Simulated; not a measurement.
**Ti3C2: what a guessed cell relaxes into**

Aim: relax a trial structure of Ti3C2 and see where it ends.

Method: DFT PBE, scalar-relativistic, plane waves, PAW.

**1. Starting point**

The structure is cubic, space group Pm-3m (No. 221). Conventional cell: a = 4.136 Å, b = 4.136 Å, c = 4.136 Å, α = 90.00°, β = 90.00°, γ = 90.00°. Around Ti (site symmetry 4/mmm) lie 6 C at 2.07 to 2.92 Å and 8 Ti at 2.92 Å. C (site symmetry m-3m) has 12 Ti at 2.92 Å in its first shell of neighbours. Around C (site symmetry m-3m) lie 6 Ti at 2.07 Å.

Structure file:

```cif
data_structure
_symmetry_space_group_name_H-M 'Pm-3m'
_symmetry_Int_Tables_number 221
_cell_length_a 4.1361
_cell_length_b 4.1361
_cell_length_c 4.1361
_cell_angle_alpha 90.000
_cell_angle_beta 90.000
_cell_angle_gamma 90.000
_cell_volume 70.76
loop_
_atom_site_label
_atom_site_type_symbol
_atom_site_symmetry_multiplicity
_atom_site_Wyckoff_symbol
_atom_site_fract_x
_atom_site_fract_y
_atom_site_fract_z
_atom_site_occupancy
Ti1 Ti 3 c 0.00000 0.50000 0.50000 1
C1 C 1 a 0.00000 0.00000 0.00000 1
C2 C 1 b 0.50000 0.50000 0.50000 1
```

Recipe of the guess: random cell by space group and Wyckoff sites (Pm-3m, No. 221). The dimensions are guesses.

**2. A first look at the guess**

input.yaml reads:

```yaml
crystal:
  lattice:
    - [4.13611753, 0.0, 0.0]
    - [0.0, 4.13611753, 0.0]
    - [0.0, 0.0, 4.13611753]
  atoms:
    - { symbol: Ti, position: [0.0, 0.5, 0.5] }
    - { symbol: Ti, position: [0.5, 0.0, 0.5] }
    - { symbol: Ti, position: [0.5, 0.5, 0.0] }
    - { symbol: C, position: [0.0, 0.0, 0.0] }
    - { symbol: C, position: [0.5, 0.5, 0.5] }
basis:
  ecutwfc: 420
kpoints:
  mp_grid: { grid: [4, 4, 4] }
hamiltonian:
  xc: pbe
scf:
  occupations: { method: gaussian, width: 0.1 }
  lower_state_search: "off"
output:
  forces: true
  stress: true
  eigenvalues: true
```

On the command line:

```sh
dft run input.yaml --threads 1 --pin off --max-ram 2560MiB --backend cpu --events-out ev --progress --plain --runs-dir out
```

Log:

```text
Warning: RAYON_NUM_THREADS=1 ignored (pool sized by the plan → 1); use --threads N
Engine: dft, x86_64-unknown-linux-gnu
Pseudopotentials: kind: paw
Pseudopotential: Ti, paw, valence charge 12, recommended cutoff 420 eV (normal), Ti.paw
Pseudopotential: C, paw, valence charge 4, recommended cutoff 420 eV (normal), C.paw
Functional definition: PBE
  parameter kappa = 0.804
  parameter beta = 0.06672455060314922
  exchange = pbe_x(kappa = kappa, mu = beta*pi^2/3)
  correlation = pbe_c(beta = beta)
Crystal: 5 atoms, lattice volume = 70.758 Å³
Basis set: ecut = 420 eV, 1357 PW (Γ), exchange–correlation on 60×60×60 points (8 copies of the dense FFT grid, shifted against one another)
Bands: 27, of which v1, the nominal top of the filled ones, is band 22 counted from 1 (21 counted from 0)
Symmetry: 48 space group operations
Space group: Pm-3m (ITA 221), of the structure as read, at distance tolerance 4.1e-5 Å
k-points: 10 of 64
Non-local potential: Ti, projectors of the file, l = 0: 3, l = 1: 2, l = 2: 3, l = 3: 1
Non-local potential: C, projectors of the file, l = 0: 2, l = 1: 2, l = 2: 1
PAW form: soft (Blöchl's): semilocal exchange-correlation on the pseudo side does not see the compensation charge
PAW one-centre angular grid: Ti, 590 points (default); XC on 64 Gauss nodes
PAW one-centre angular grid: C, 110 points (default); XC on 64 Gauss nodes
Initial density: superposition of atomic densities (neutral atoms: chi_scale 0, normalization atom), corrected by the library's trained network
Initial wavefunctions: pseudopotential atomic-orbital guess
Functional: x = pbe(κ = 0.804, μ = 0.2195149727645171), c = pbe(β = 0.06672455060314922)
SCF iter   1: F=—  HF=-7999.053119 eV  |F-HF|=—  |Δ(HF+E_count)|=         —  Δρ=1.42e-2  dr2=1.84e-1  ethr=1.77e-3  ⟨swp⟩=3.9  Hψ=1052  notcnv=0
preconditioner: auto → Kerker (q_TF=auto, 2.521 Å⁻¹)  [metal: Δε(μ)=0.024 eV  Ē_g=4.854 eV  σ=0.100 eV  W_gap=0.13  n_scr=18 (ndim 8)  ℏωp=19.7 eV  f_vac=0.000  D(μ)=4.83/eV (n_scr^D=56)]
SCF iter   2: F=—  HF=-7999.028095 eV  |F-HF|=—  |Δ(HF+E_count)|=   2.50e-2  Δρ=5.75e-3  dr2=2.95e-2  ethr=4.19e-4  ⟨swp⟩=2.0  Hψ=366  notcnv=0  defer=1
SCF iter   3: F=—  HF=-7999.022670 eV  |F-HF|=—  |Δ(HF+E_count)|=   5.43e-3  Δρ=1.40e-3  dr2=2.03e-3  ethr=6.70e-5  ⟨swp⟩=2.0  Hψ=318  notcnv=0  defer=1
SCF iter   4: F=—  HF=-7999.022383 eV  |F-HF|=—  |Δ(HF+E_count)|=   2.87e-4  Δρ=4.66e-4  dr2=1.40e-4  ethr=4.62e-6  ⟨swp⟩=2.0  Hψ=367  notcnv=0  defer=1
SCF iter   5: F=—  HF=-7999.022370 eV  |F-HF|=—  |Δ(HF+E_count)|=   1.26e-5  Δρ=2.07e-4  dr2=3.44e-5  ethr=3.18e-7  ⟨swp⟩=2.1  Hψ=314  notcnv=0  defer=1
SCF iter   6: F=—  HF=-7999.022131 eV  |F-HF|=—  |Δ(HF+E_count)|=   2.39e-4  Δρ=2.28e-5  dr2=4.34e-7  ethr=7.81e-8  ⟨swp⟩=2.0  Hψ=364  notcnv=0  defer=1
SCF iter   7: F=-7999.022131 eV  HF=-7999.022131 eV  |F-HF|=6.12e-8  |Δ(HF+E_count)|=   2.71e-8  Δρ=1.14e-5  dr2=8.44e-8  ethr=2.27e-10  ⟨swp⟩=5.1  Hψ=950  notcnv=0
SCF 1 converged in 7 iterations: F = -7999.022131 eV  dr2 = 8.44e-8
SCF converged after 7 iterations
Free energy (F): -7999.022131 eV
Harris-Foulkes:  -7999.022131 eV  (|F-HF|=6.12e-8)
Internal energy: -7999.001259 eV  (E = F + TS)
E sigma→0 (E₀):  -7999.011695 eV
Entropy (-TS):   -0.020872 eV (-4.174 meV/atom)
Fermi energy:    11.916900 eV
--- Per-component energies (eV) ---
  E_band       = -508.355404
  E_kinetic    = 982.082429
  E_local      = -2998.975061  (includes V_loc(G=0)·N_el)
  E_nonlocal   = 77.604877
  E_hartree    = 1217.513632
  E_xc         = -385.150103
  E_vxc        = -480.515265  (∫ρ·V_xc dr)
  E_paw        = -3339.509205  (= ΣΔE_a)
  E_vpaw       = -523.571620  (= ΣTr[D̂ρ^β])
  E_aug_tail   = 0.000350  (compensation charges beyond the density's cutoff)
  E_ewald      = -3552.568179
  E_smearing   = -0.020872  (= −TS)
  E_closure    = 0.000000  (closes the sum)
  Σ components = -7999.022131   (vs F -7999.022131, Δ=0.00e0)
--- Forces (eV/Å), atoms counted from 1 ---
  atom   1  Ti     0.00000000    -0.00000000    -0.00000000
  atom   2  Ti     0.00000000    -0.00000000    -0.00000000
  atom   3  Ti     0.00000000    -0.00000000    -0.00000000
  atom   4  C     -0.00000000     0.00000000     0.00000000
  atom   5  C     -0.00000000     0.00000000    -0.00000000
  max |Σ_I F_I| component: 7.35e-29 eV/Å
--- Stress (GPa, compression-positive) ---
      -11.911808      -0.000000      -0.000000
        0.000000     -11.911808       0.000000
        0.000000      -0.000000     -11.911808
  P = ⅓ Tr σ = -11.9118 GPa (-119.118 kbar)
--- Band table (eV; the first three rows and the last of 10) ---
  k-point 0: bands = ["-45.4245", "-45.3029", "-45.3029", "-21.8797", "-21.8797", "-21.8797", "-21.6115", "-21.6115", "-21.6115", "-21.4243", "-21.4243", "-21.4243", "-0.4153", "2.0428", "9.4847", "9.4847", "9.4847", "10.1786", "10.1786", "10.1786", "10.2754", "10.2754", "11.6928", "11.6928", "11.6928", "11.8388", "13.2256"]
  k-point 1: bands = ["-45.4090", "-45.3184", "-45.3028", "-21.8433", "-21.8433", "-21.8214", "-21.6241", "-21.6241", "-21.6153", "-21.4967", "-21.4489", "-21.4489", "-0.0129", "2.1729", "8.1270", "9.2173", "9.2312", "9.2312", "9.7785", "9.7785", "10.3314", "10.7548", "11.2916", "12.2918", "12.2918", "12.9699", "12.9826"]
  k-point 2: bands = ["-45.3839", "-45.3436", "-45.3026", "-21.7940", "-21.7940", "-21.6979", "-21.6495", "-21.6495", "-21.6344", "-21.6191", "-21.4737", "-21.4737", "0.5076", "2.2397", "7.4813", "7.7772", "9.0126", "9.0126", "9.5243", "9.5243", "10.5147", "11.4735", "12.1651", "12.7017", "12.7109", "12.7341", "12.7341"]
  k-point 9: bands = ["-45.3428", "-45.3428", "-45.3428", "-22.1057", "-21.8362", "-21.8362", "-21.8362", "-21.4727", "-21.4727", "-21.4727", "-21.3855", "-21.3855", "2.3785", "2.5253", "6.2624", "6.2624", "6.2624", "9.3655", "9.3655", "9.3655", "12.0290", "12.0290", "12.0290", "12.0607", "12.0607", "12.0607", "12.3539"]
```

Wall time 0.7 s (1 thread of AMD EPYC 9R45 (Zen 5), shared host); peak memory 0.35 GiB.

The probe gives pressure -11.9 GPa, largest force 0.00 eV/Å, gap on this mesh none (metal). A cheap, loose relaxation comes first.

**3. A loose first relaxation**

Changes to input.yaml since step 2:

```diff
@@ -24 +24,6 @@
   eigenvalues: true
+relax:
+  adjacent_minimum: "off"
+  f_tol: 0.04
+  max_steps: 70
+  cell: { stress_tol: 0.4 }
```

On the command line:

```sh
dft run input.yaml --threads 1 --pin off --max-ram 2560MiB --backend cpu --events-out ev --progress --plain --runs-dir out
```

Log:

```text
Warning: RAYON_NUM_THREADS=1 ignored (pool sized by the plan → 1); use --threads N
Engine: dft, x86_64-unknown-linux-gnu
Pseudopotentials: kind: paw
Pseudopotential: Ti, paw, valence charge 12, recommended cutoff 420 eV (normal), Ti.paw
Pseudopotential: C, paw, valence charge 4, recommended cutoff 420 eV (normal), C.paw
Functional definition: PBE
  parameter kappa = 0.804
  parameter beta = 0.06672455060314922
  exchange = pbe_x(kappa = kappa, mu = beta*pi^2/3)
  correlation = pbe_c(beta = beta)
Crystal: 5 atoms, lattice volume = 70.758 Å³
Basis set: ecut = 420 eV, 1357 PW (Γ), exchange–correlation on 60×60×60 points (8 copies of the dense FFT grid, shifted against one another)
Bands: 27, of which v1, the nominal top of the filled ones, is band 22 counted from 1 (21 counted from 0)
Symmetry: 48 space group operations
Space group: Pm-3m (ITA 221), of the structure as read, at distance tolerance 4.1e-5 Å
k-points: 10 of 64
Non-local potential: Ti, projectors of the file, l = 0: 3, l = 1: 2, l = 2: 3, l = 3: 1
Non-local potential: C, projectors of the file, l = 0: 2, l = 1: 2, l = 2: 1
PAW form: soft (Blöchl's): semilocal exchange-correlation on the pseudo side does not see the compensation charge
PAW one-centre angular grid: Ti, 590 points (default); XC on 64 Gauss nodes
PAW one-centre angular grid: C, 110 points (default); XC on 64 Gauss nodes
Initial density: superposition of atomic densities (neutral atoms: chi_scale 0, normalization atom), corrected by the library's trained network
Initial wavefunctions: pseudopotential atomic-orbital guess
Functional: x = pbe(κ = 0.804, μ = 0.2195149727645171), c = pbe(β = 0.06672455060314922)
SCF iter   1: F=—  HF=-7999.053119 eV  |F-HF|=—  |Δ(HF+E_count)|=         —  Δρ=1.42e-2  dr2=1.84e-1  ethr=1.77e-3  ⟨swp⟩=3.9  Hψ=1052  notcnv=0
preconditioner: auto → Kerker (q_TF=auto, 2.521 Å⁻¹)  [metal: Δε(μ)=0.024 eV  Ē_g=4.854 eV  σ=0.100 eV  W_gap=0.13  n_scr=18 (ndim 8)  ℏωp=19.7 eV  f_vac=0.000  D(μ)=4.83/eV (n_scr^D=56)]
SCF iter   2: F=—  HF=-7999.028095 eV  |F-HF|=—  |Δ(HF+E_count)|=   2.50e-2  Δρ=5.75e-3  dr2=2.95e-2  ethr=4.19e-4  ⟨swp⟩=2.0  Hψ=366  notcnv=0  defer=1
SCF iter   3: F=—  HF=-7999.022670 eV  |F-HF|=—  |Δ(HF+E_count)|=   5.43e-3  Δρ=1.40e-3  dr2=2.03e-3  ethr=6.70e-5  ⟨swp⟩=2.0  Hψ=318  notcnv=0  defer=1
SCF iter   4: F=—  HF=-7999.022383 eV  |F-HF|=—  |Δ(HF+E_count)|=   2.87e-4  Δρ=4.66e-4  dr2=1.40e-4  ethr=4.62e-6  ⟨swp⟩=2.0  Hψ=367  notcnv=0  defer=1
SCF iter   5: F=—  HF=-7999.022370 eV  |F-HF|=—  |Δ(HF+E_count)|=   1.26e-5  Δρ=2.07e-4  dr2=3.44e-5  ethr=3.18e-7  ⟨swp⟩=2.1  Hψ=314  notcnv=0  defer=1
SCF iter   6: F=—  HF=-7999.022131 eV  |F-HF|=—  |Δ(HF+E_count)|=   2.39e-4  Δρ=2.28e-5  dr2=4.34e-7  ethr=7.81e-8  ⟨swp⟩=2.0  Hψ=364  notcnv=0  defer=1
SCF iter   7: F=-7999.022131 eV  HF=-7999.022131 eV  |F-HF|=6.12e-8  |Δ(HF+E_count)|=   2.71e-8  Δρ=1.14e-5  dr2=8.44e-8  ethr=2.27e-10  ⟨swp⟩=5.1  Hψ=950  notcnv=0
SCF 1 converged in 7 iterations: F = -7999.022131 eV  dr2 = 8.44e-8
relax step   1: F+E_penalty+E_count = -7999.02213131 eV  Δ(F+E_penalty+E_count) = +0.000e0 eV  max|allowed force component| = 2.385e-29 eV/Å  Δτ_max = 0.0000 Å  P = -11.912 GPa  Ω = 70.758 Å³  (7 SCF iters, dr2 threshold 1.00e-7 eV, accepted)
Crystal: 5 atoms, lattice volume = 64.649 Å³
Basis set: ecut = 420 eV, 1237 PW (Γ), exchange–correlation on 60×60×60 points (8 copies of the dense FFT grid, shifted against one another)
Initial density: handed on by an earlier stage of this run
Initial wavefunctions: those handed on with the density
iter 1 solved again at ethr=9.42e-4 eV; its pass at ethr=3.10e-3 eV (dr2=4.14e-1 eV) is discarded
SCF iter   1: F=—  HF=-7999.372417 eV  |F-HF|=—  |Δ(HF+E_count)|=         —  Δρ=1.86e-2  dr2=4.39e-1  ethr=9.42e-4  ⟨swp⟩=1.0  Hψ=1462  notcnv=0
eigensolver tolerance schedule calibrated: the retry pair's looser diagonalisation under-reported the residual by θ = 0.05 (0.11/decade); ethr = c·dr2/N_el runs at the constant in force after the calibration composes with the one it found (an armed cap, an earlier calibration), c = 8.9e-2
preconditioner: auto → Resta (q_TF=auto, 2.559 Å⁻¹)  ε∞=15.7  [insulator: Δε(μ)=0.140 eV  Ē_g=5.394 eV  σ=0.100 eV  W_gap=0.60  n_scr=18 (ndim 8)  ℏωp=20.7 eV  f_vac=0.000  D(μ)=3.58/eV (n_scr^D=32)  ε∞_Penn≈15.7]
SCF iter   2: F=—  HF=-7999.290495 eV  |F-HF|=—  |Δ(HF+E_count)|=   8.19e-2  Δρ=6.05e-3  dr2=6.26e-2  ethr=8.82e-4  ⟨swp⟩=2.0  Hψ=372  notcnv=0
SCF iter   3: F=—  HF=-7999.277066 eV  |F-HF|=—  |Δ(HF+E_count)|=   1.34e-2  Δρ=1.83e-3  dr2=2.98e-3  ethr=1.26e-4  ⟨swp⟩=2.0  Hψ=406  notcnv=0
SCF iter   4: F=—  HF=-7999.276227 eV  |F-HF|=—  |Δ(HF+E_count)|=   8.39e-4  Δρ=5.17e-4  dr2=2.58e-4  ethr=6.00e-6  ⟨swp⟩=2.0  Hψ=360  notcnv=0
SCF iter   5: F=—  HF=-7999.276056 eV  |F-HF|=—  |Δ(HF+E_count)|=   1.71e-4  Δρ=1.37e-4  dr2=9.42e-6  ethr=5.19e-7  ⟨swp⟩=2.1  Hψ=374  notcnv=0
SCF iter   6: F=-7999.276058 eV  HF=-7999.276058 eV  |F-HF|=2.82e-8  |Δ(HF+E_count)|=   2.14e-6  Δρ=3.54e-5  dr2=4.85e-7  ethr=1.01e-9  ⟨swp⟩=3.7  Hψ=1037  notcnv=0
SCF 2 converged in 6 iterations: F = -7999.276058 eV  dr2 = 4.85e-7
relax step   2: F+E_penalty+E_count = -7999.27605796 eV  Δ(F+E_penalty+E_count) = -2.539e-1 eV  max|allowed force component| = 7.610e-29 eV/Å  Δτ_max = 0.0000 Å  P = -0.049 GPa  Ω = 64.649 Å³  energy of the carried Pulay correction = +5.992e-3 eV  (6 SCF iters, dr2 threshold 5.00e-7 eV, accepted)
Basis set: ecut = 420 eV, 1237 PW (Γ), exchange–correlation on 54×54×54 points (8 copies of the dense FFT grid, shifted against one another)
Initial wavefunctions: pseudopotential atomic-orbital guess (no wavefunctions were taken with the density)
iter 1 solved again at ethr=6.18e-8 eV; its pass at ethr=3.10e-3 eV (dr2=2.72e-5 eV) is discarded
SCF iter   1: F=—  HF=-7999.271334 eV  |F-HF|=—  |Δ(HF+E_count)|=         —  Δρ=2.47e-4  dr2=7.65e-6  ethr=6.18e-8  ⟨swp⟩=3.0  Hψ=1687  notcnv=0
preconditioner: auto → Kerker (q_TF=auto, 2.559 Å⁻¹)  [metal: Δε(μ)=0.100 eV  Ē_g=5.290 eV  σ=0.100 eV  W_gap=0.48  n_scr=18 (ndim 8)  ℏωp=20.7 eV  f_vac=0.000  D(μ)=3.79/eV (n_scr^D=32)]
SCF iter   2: F=—  HF=-7999.271525 eV  |F-HF|=—  |Δ(HF+E_count)|=   1.91e-4  Δρ=1.30e-4  dr2=1.55e-6  ethr=1.74e-8  ⟨swp⟩=2.0  Hψ=355  notcnv=0
SCF iter   3: F=—  HF=-7999.271530 eV  |F-HF|=—  |Δ(HF+E_count)|=   5.01e-6  Δρ=2.63e-5  dr2=8.45e-8  ethr=3.51e-9  ⟨swp⟩=2.0  Hψ=360  notcnv=0
SCF iter   4: F=—  HF=-7999.271530 eV  |F-HF|=—  |Δ(HF+E_count)|=   1.59e-7  Δρ=2.99e-6  dr2=6.30e-9  ethr=1.92e-10  ⟨swp⟩=2.0  Hψ=367  notcnv=0
iter 5 did not close the SCF: its close was put off for the readings that it lacked (scf_convergence_deferred on its scf_iter line)
SCF iter   5: F=-7999.271530 eV  HF=-7999.271530 eV  |F-HF|=3.09e-10  |Δ(HF+E_count)|=  5.88e-10  Δρ=1.08e-6  dr2=1.00e-9  ethr=1.43e-11  ⟨swp⟩=1.0  Hψ=270  notcnv=0
SCF iter   6: F=-7999.271530 eV  HF=-7999.271530 eV  |F-HF|=2.00e-11  |Δ(HF+E_count)|=  7.55e-11  Δρ=2.13e-7  dr2=2.63e-11  ethr=2.28e-12  ⟨swp⟩=2.0  Hψ=923  notcnv=0
SCF 3 converged in 6 iterations: F = -7999.271530 eV  dr2 = 2.63e-11
relax step   3: F+E_penalty+E_count = -7999.27153028 eV  Δ(F+E_penalty+E_count) = +4.528e-3 eV  max|allowed force component| = 5.701e-29 eV/Å  Δτ_max = 0.0000 Å  P = -0.125 GPa  Ω = 64.649 Å³  stress off target by 1.25e-1 GPa  SCF on the basis re-selected at this cell (its energy is not comparable with the rows above)  (6 SCF iters)
basis re-selected at this cell: Δ(F+E_penalty+E_count) = +4.528e-3 eV, ΔP = -0.076 GPa vs the last step (what re-selecting the basis moved, of the pressure what is left beyond the Pulay correction that the steps carried, after the strain that the cell walked since its last selection, with what the two solves' SCF thresholds leave and, on support functions, any second-order correction that the steps lacked; it is no measure of the basis error at this ecutwfc). The dense FFT grid was sized anew with the basis: this SCF ran on 27×27×27 points, the steps before it on 30×30×30, so part of this shift can come from that change (see relax.cell in the input reference). This SCF's stress stands 1.25e-1 GPa from its target on what of the cell is left free (relax.cell.stress_tol is 4.00e-1 GPa) and its largest allowed force component is 5.70e-29 eV/Å (relax.f_tol is 4.00e-2 eV/Å): within both
SCF converged after 6 iterations
Free energy (F): -7999.271530 eV
Harris-Foulkes:  -7999.271530 eV  (|F-HF|=2.00e-11)
Internal energy: -7999.252556 eV  (E = F + TS)
E sigma→0 (E₀):  -7999.262043 eV
Entropy (-TS):   -0.018974 eV (-3.795 meV/atom)
Fermi energy:    13.298812 eV
--- Per-component energies (eV) ---
  E_band       = -448.851643
  E_kinetic    = 993.660682
  E_local      = -2850.818543  (includes V_loc(G=0)·N_el)
  E_nonlocal   = 78.036517
  E_hartree    = 1170.652349
  E_xc         = -388.704328
  E_vxc        = -485.322071  (∫ρ·V_xc dr)
  E_paw        = -3340.944769  (= ΣΔE_a)
  E_vpaw       = -525.713536  (= ΣTr[D̂ρ^β])
  E_aug_tail   = 0.000408  (compensation charges beyond the density's cutoff)
  E_ewald      = -3661.134872
  E_smearing   = -0.018974  (= −TS)
  E_closure    = -0.000000  (closes the sum)
  Σ components = -7999.271530   (vs F -7999.271530, Δ=0.00e0)
--- Forces (eV/Å), atoms counted from 1 ---
  atom   1  Ti     0.00000000    -0.00000000     0.00000000
  atom   2  Ti     0.00000000     0.00000000     0.00000000
  atom   3  Ti     0.00000000     0.00000000     0.00000000
  atom   4  C     -0.00000000     0.00000000     0.00000000
  atom   5  C      0.00000000    -0.00000000     0.00000000
  max |Σ_I F_I| component: 1.78e-28 eV/Å
--- Stress (GPa, compression-positive) ---
       -0.125070       0.000000       0.000000
        0.000000      -0.125070       0.000000
        0.000000       0.000000      -0.125070
  P = ⅓ Tr σ = -0.1251 GPa (-1.251 kbar)
--- Band table (eV; the first three rows and the last of 10) ---
  k-point 0: bands = ["-43.9171", "-43.7401", "-43.7401", "-20.4651", "-20.4651", "-20.4651", "-20.0620", "-20.0620", "-20.0620", "-19.8593", "-19.8593", "-19.8593", "0.5343", "3.0186", "10.8227", "10.8227", "10.8227", "11.3100", "11.3100", "11.3100", "11.4568", "11.4568", "13.0540", "13.0540", "13.0540", "13.5934", "14.7597"]
  k-point 1: bands = ["-43.8946", "-43.7628", "-43.7399", "-20.4171", "-20.4171", "-20.3868", "-20.0799", "-20.0799", "-20.0678", "-19.9593", "-19.8913", "-19.8913", "1.0035", "3.1969", "9.2829", "10.4228", "10.5400", "10.5400", "10.8900", "10.8900", "11.4810", "11.9897", "12.6751", "13.7009", "13.7009", "14.4737", "14.6529"]
  k-point 2: bands = ["-43.8581", "-43.7995", "-43.7396", "-20.3534", "-20.3534", "-20.1844", "-20.1833", "-20.1155", "-20.1155", "-20.0736", "-19.9212", "-19.9212", "1.6244", "3.3099", "8.6016", "8.7722", "10.2973", "10.2973", "10.6207", "10.6207", "11.6870", "12.7879", "13.5791", "14.1556", "14.1846", "14.1846", "14.3945"]
  k-point 9: bands = ["-43.7982", "-43.7982", "-43.7982", "-20.8210", "-20.3678", "-20.3678", "-20.3678", "-19.8771", "-19.8771", "-19.8771", "-19.8415", "-19.8415", "3.5822", "3.8895", "7.2227", "7.2227", "7.2227", "10.5216", "10.5216", "10.5216", "13.4201", "13.4201", "13.4201", "13.4428", "13.4428", "13.4428", "13.9253"]
--- Relaxed structure (2 steps of the walk, 2 accepted, 1 SCFs on fresh bases) ---
  F+E_penalty+E_count = -7999.27153028 eV   max|allowed force component| = 5.701e-29 eV/Å   (the final SCF, on the basis selected at the relaxed cell)
  cell:  # Å, volume = 64.6485 Å³
    - [4.013465778783459, -2.407412430484045e-34, -7.703719777548943e-34]
    - [-4.975319023000359e-34, 4.013465778783459, 0.0]
    - [-7.703719777548943e-34, 0.0, 4.013465778783459]
  atoms:
    - { symbol: Ti, position: [-1.9013516619246575e-35, 0.49999999999999994, 0.49999999999999994] }
    - { symbol: Ti, position: [0.49999999999999994, 3.880309514131954e-36, 0.49999999999999994] }
    - { symbol: Ti, position: [0.49999999999999994, 0.49999999999999994, 5.8204642711979846e-37] }
    - { symbol: C, position: [3.0460429685935855e-35, -1.1640928542395868e-35, -3.8803095141319566e-37] }
    - { symbol: C, position: [0.49999999999999994, 0.49999999999999994, 0.49999999999999994] }
```

Run time: 2.1 s. Hardware: 1 thread of AMD EPYC 9R45 (Zen 5), shared host; peak memory 0.37 GiB.

Step by step:

| step | energy from step 1 (eV/cell) | largest force component (eV/Å) | pressure (GPa) | volume (Å³) |
| --- | --- | --- | --- | --- |
| 1 | 0.0000 | 0.0000 | -11.91 | 70.76 |
| 2 | -0.2539 | 0.0000 | -0.05 | 64.65 |
| 3 | -0.2494 | 0.0000 | -0.13 | 64.65 |

Step 1 is the start. Step 3 repeats the geometry before it on a plane-wave basis chosen anew for that cell, so its energy need not be comparable with the rows above.

|  | before | after | change |
| --- | --- | --- | --- |
| a (Å) | 4.136 | 4.013 | -3.0 % |
| b (Å) | 4.136 | 4.013 | -3.0 % |
| c (Å) | 4.136 | 4.013 | -3.0 % |
| volume (Å³/atom) | 14.15 | 12.93 | -8.6 % |
| shortest distance (Å) | 2.068 | 2.007 | -3.0 % |
| space group (0.01 Å) | Pm-3m | Pm-3m | same |

The run keeps the 48 symmetry operations of the start, so it could not have lowered the symmetry.

[end of part 1 of 2]
